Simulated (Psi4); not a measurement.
**BH3O3 (B(OH)3) at TPSS/def2-SVPD**

What is the vertical electron affinity of BH3O3 (B(OH)3) at TPSS/def2-SVPD? The job is set up through a Python script.

Program for the calculation: Psi4 1.11.

4 further runs of the same task are left out: 3 that didn't finish, 1 set aside as unsound or not needed.

## (1) The system as given

BH3O3 has 7 atoms, charge 0, and is taken as a singlet. As SMILES, `OB(O)O`. The shape is that of a GFN2-xTB optimisation. This is a higher conformer, about 20 kJ/mol above the lowest found by a separate search.

Bond lengths: B1–O2 1.350 Å, B1–O4 1.372 Å, B1–O6 1.357 Å, O2–H3 0.957 Å, O4–H5 0.955 Å, O6–H7 0.956 Å. Angles: O2–B1–O4 118.3°, O2–B1–O6 117.6°, O4–B1–O6 124.1°, B1–O2–H3 113.2°, B1–O4–H5 117.5°, B1–O6–H7 116.7°.

## (2) Energy and gradient at TPSS/def2-SVPD

calc.py

```python
import psi4

psi4.set_memory(1600000000)
psi4.set_num_threads(1)
psi4.set_output_file('bh3o3.out', False)

geom = psi4.geometry("""
0 1
B      0.179410    -0.132540    -0.077360
O      1.490810    -0.199570    -0.389610
H      1.952260     0.628070    -0.259260
O     -0.320640     1.062710     0.374830
H     -1.250820     1.097850     0.589780
O     -0.562320    -1.258630    -0.232330
H     -1.488690    -1.197890    -0.006060
units angstrom
symmetry c1
""")

psi4.set_options({
    'puream': True,
    'e_convergence': 1e-09,
    'd_convergence': 1e-08,
    'scf_type': 'pk',
    'dft_radial_points': 99,
    'dft_spherical_points': 590,
})

e, wfn = psi4.gradient("tpss/def2-SVPD", molecule=geom, return_wfn=True)
print('gradient / Eh bohr^-1')
print(e.np.round(6))
print(f'energy = {wfn.energy():.10f} Eh')
for k, v in sorted(psi4.core.scalar_variables().items()):
    print(f'{k:45s} {v:18.10f}')
```

On the command line:

```
$ python calc.py
```

bh3o3.out, shortened:

```text
[...]
  Running in c1 symmetry.
[...]
  Nuclear repulsion =  116.751213015521458
[...]
  Multiplicity = 1
[...]
  Nalpha       = 16
  Nbeta        = 16
[...]
    Number of basis functions: 113
[...]
   @RKS iter   1:  -251.84005250863893   -3.46978e-02   1.02159e-02 DIIS/ADIIS
[...]
   @RKS iter  12:  -252.34353657789836   -2.84217e-13   1.57243e-09 DIIS
[...]
    Orbital Energies [Eh]
    ---------------------
    Doubly Occupied:
       1A    -18.916634     2A    -18.912936     3A    -18.904463
       4A     -6.660277     5A     -0.980677     6A     -0.939530
       7A     -0.934987     8A     -0.550360     9A     -0.522395
      10A     -0.461375    11A     -0.382282    12A     -0.371682
      13A     -0.325633    14A     -0.304149    15A     -0.290055
      16A     -0.282823
[...]
  @RKS Final Energy:  -252.34353657789836
   => Energetics <=
    Nuclear Repulsion Energy =            116.7512130155214578
    One-Electron Energy =                -577.4469107224672371
    Two-Electron Energy =                 239.4177462844295121
    DFT Exchange-Correlation Energy =     -31.0655851553820916
    Empirical Dispersion Energy =           0.0000000000000000
    VV10 Nonlocal Energy =                  0.0000000000000000
    Total Energy =                       -252.3435365778983623
[...]
 Multipole Moments:
 ------------------------------------------------------------------------------------
     Multipole            Electronic (a.u.)      Nuclear  (a.u.)        Total (a.u.)
 ------------------------------------------------------------------------------------
 L = 1.  Multiply by 2.5417464519 to convert [e a0] to [Debye]
 Dipole X            :          0.3526592           -1.2355486           -0.8828894
 Dipole Y            :         -0.2813872            0.8385729            0.5571857
 Dipole Z            :         -0.1579182            0.5119870            0.3540688
 Magnitude           :                                                    1.1024130
[...]
  -Total Gradient:
     Atom            X                  Y                   Z
    ------   -----------------  -----------------  -----------------
       1        0.006869602700    -0.005735429831    -0.003152250878
       2       -0.011831224426     0.013519897064     0.006484951010
       3       -0.005925233974    -0.010875939600    -0.001773785796
       4       -0.008097368885    -0.013837594039    -0.002133302458
       5        0.011799320872    -0.000195140105    -0.002683760260
       6       -0.003521406381     0.017864683524     0.005879031524
       7        0.010716582935    -0.000768392898    -0.002631321993
[...]
```

Standard output:

```text
gradient / Eh bohr^-1
[[ 0.00687  -0.005735 -0.003152]
 [-0.011831  0.01352   0.006485]
 [-0.005925 -0.010876 -0.001774]
 [-0.008097 -0.013838 -0.002133]
 [ 0.011799 -0.000195 -0.002684]
 [-0.003521  0.017865  0.005879]
 [ 0.010717 -0.000768 -0.002631]]
energy = -252.3435365779 Eh
CURRENT ENERGY                                   -252.3435365779
CURRENT REFERENCE ENERGY                         -252.3435365779
DD SOLVATION ENERGY                                 0.0000000000
DFT FUNCTIONAL TOTAL ENERGY                      -252.3435365779
DFT TOTAL ENERGY                                 -252.3435365779
DFT VV10 ENERGY                                     0.0000000000
DFT XC ENERGY                                     -31.0655851554
GRID ELECTRONS ALPHA                               16.0000001703
GRID ELECTRONS BETA                                16.0000001703
GRID ELECTRONS TOTAL                               32.0000003407
NUCLEAR REPULSION ENERGY                          116.7512130155
ONE-ELECTRON ENERGY                              -577.4469107225
PCM POLARIZATION ENERGY                             0.0000000000
PE ENERGY                                           0.0000000000
SCF ITERATION ENERGY                             -252.3435365779
SCF ITERATIONS                                     12.0000000000
SCF TOTAL ENERGY                                 -252.3435365779
TWO-ELECTRON ENERGY                               239.4177462844
XC GRID RADIAL POINTS                              99.0000000000
XC GRID SPHERICAL POINTS                          590.0000000000
XC GRID TOTAL POINTS                           392859.0000000000
```

It took 41 s on 1 thread of Intel Xeon 6975P-C (Granite Rapids), shared host; peak memory 0.66 GiB.

## (3) The doublet anion at the same level

calc.py

```python
import psi4

psi4.set_memory('1600 MB')
psi4.set_num_threads(1)
psi4.set_output_file('run.log', False)

geom = psi4.geometry("""
-1 2
B      0.179410    -0.132540    -0.077360
O      1.490810    -0.199570    -0.389610
H      1.952260     0.628070    -0.259260
O     -0.320640     1.062710     0.374830
H     -1.250820     1.097850     0.589780
O     -0.562320    -1.258630    -0.232330
H     -1.488690    -1.197890    -0.006060
symmetry c1
""")

psi4.set_options({
    'basis': 'def2-SVPD',
    'reference': 'uks',
    'puream': True,
    'e_convergence': 1e-09,
    'd_convergence': 1e-08,
    'scf_type': 'pk',
    'dft_radial_points': 99,
    'dft_spherical_points': 590,
    'maxiter': 200,
})

e, wfn = psi4.gradient("tpss", return_wfn=True)
psi4.oeprop(wfn, "LOWDIN_CHARGES", "MULLIKEN_CHARGES", "QUADRUPOLE")
print('gradient / Eh bohr^-1')
print(e.np.round(6))
print(f'energy = {wfn.energy():.10f} Eh')
```

On the command line:

```
$ python calc.py
```

run.log, shortened:

```text
[...]
  Running in c1 symmetry.
[...]
  Nuclear repulsion =  116.751213015521458
[...]
  Multiplicity = 2
[...]
  Nalpha       = 17
  Nbeta        = 16
[...]
    Number of basis functions: 113
[...]
   @UKS iter   1:  -251.42431241505778    3.81042e-01   1.16267e-02 ADIIS/DIIS
[...]
   @UKS iter  15:  -252.31625200575670   -2.61480e-12   7.07798e-09 DIIS
[...]
   @S^2 Observed:                7.501357039E-01
[...]
  @UKS Final Energy:  -252.31625200575670
   => Energetics <=
    Nuclear Repulsion Energy =            116.7512130155214578
    One-Electron Energy =                -582.7605851829861194
    Two-Electron Energy =                 244.8686575509125589
    DFT Exchange-Correlation Energy =     -31.1755373892045888
    Empirical Dispersion Energy =           0.0000000000000000
    VV10 Nonlocal Energy =                  0.0000000000000000
    Total Energy =                       -252.3162520057566951
[...]
  -Total Gradient:
     Atom            X                  Y                   Z
    ------   -----------------  -----------------  -----------------
       1        0.024382645364    -0.009383746071    -0.008099611078
       2       -0.021322977112     0.020283776797     0.010520049326
       3       -0.005931413986    -0.015034176294    -0.002943345866
       4       -0.023944523056    -0.015878793089     0.000787723192
       5        0.023797429135     0.003447973468    -0.004300892459
       6       -0.019007908612     0.021742830081     0.010454332667
       7        0.022036590599    -0.005203669798    -0.006428021718
[...]
  Mulliken Charges: (a.u.)
   Center  Symbol    Alpha    Beta     Spin     Total
       1     B     6.05061  2.02021  4.03040 -3.07082
       2     O     3.56372  4.25071 -0.68699  0.18557
       3     H     0.51672  0.41707  0.09965  0.06621
       4     O     2.67950  4.18127 -1.50177  1.13923
       5     H     0.52025  0.43393  0.08632  0.04582
       6     O     3.15397  4.25832 -1.10435  0.58771
       7     H     0.51523  0.43848  0.07674  0.04629
   Total alpha = 17.00000, Total beta = 16.00000, Total charge = -1.00000
  Lowdin Charges: (a.u.)
[...]
```

Standard output:

```text
gradient / Eh bohr^-1
[[ 0.024383 -0.009384 -0.0081  ]
 [-0.021323  0.020284  0.01052 ]
 [-0.005931 -0.015034 -0.002943]
 [-0.023945 -0.015879  0.000788]
 [ 0.023797  0.003448 -0.004301]
 [-0.019008  0.021743  0.010454]
 [ 0.022037 -0.005204 -0.006428]]
energy = -252.3162520058 Eh
```

Wall time 74 s (1 thread of Intel Xeon 6975P-C (Granite Rapids), shared host); peak memory 0.66 GiB.

## (4) Summary of results

Level: TPSS/def2-SVPD.

| quantity | value |
| --- | --- |
| singlet BH3O3: total energy | -252.34354 Eh |
| singlet BH3O3: dipole moment | 2.80 D |
| singlet BH3O3: HOMO energy | -7.70 eV |
| singlet BH3O3: LUMO energy | -0.94 eV |
| singlet BH3O3: HOMO–LUMO gap | 6.76 eV |
| singlet BH3O3: largest force on an atom | 0.984 eV/Å |
| doublet anion: total energy | -252.31625 Eh |
| doublet anion: HOMO energy (highest over α and β) | 2.33 eV |
| doublet anion: LUMO energy (lowest over α and β) | 2.54 eV |
| doublet anion: ⟨S²⟩ | 0.750 |
| doublet anion: largest force on an atom | 1.607 eV/Å |
| vertical electron affinity (to the doublet anion) | -0.742 eV |

In words: The anion lies 0.74 eV (71.6 kJ/mol) above the neutral: the electron isn't bound at this level, and such a value depends on the basis. The largest force (singlet BH3O3) is 0.98 eV/Å: the shape isn't a stationary point for this species at this level. Mulliken charges (doublet anion) run from -3.07 on B1 to +1.14 on O4; in a basis this large or diffuse they mean little. The HOMO (doublet anion) lies at positive energy, 2.33 eV, as semi-local functionals often give for anions; only total energies tell whether the electron is bound.
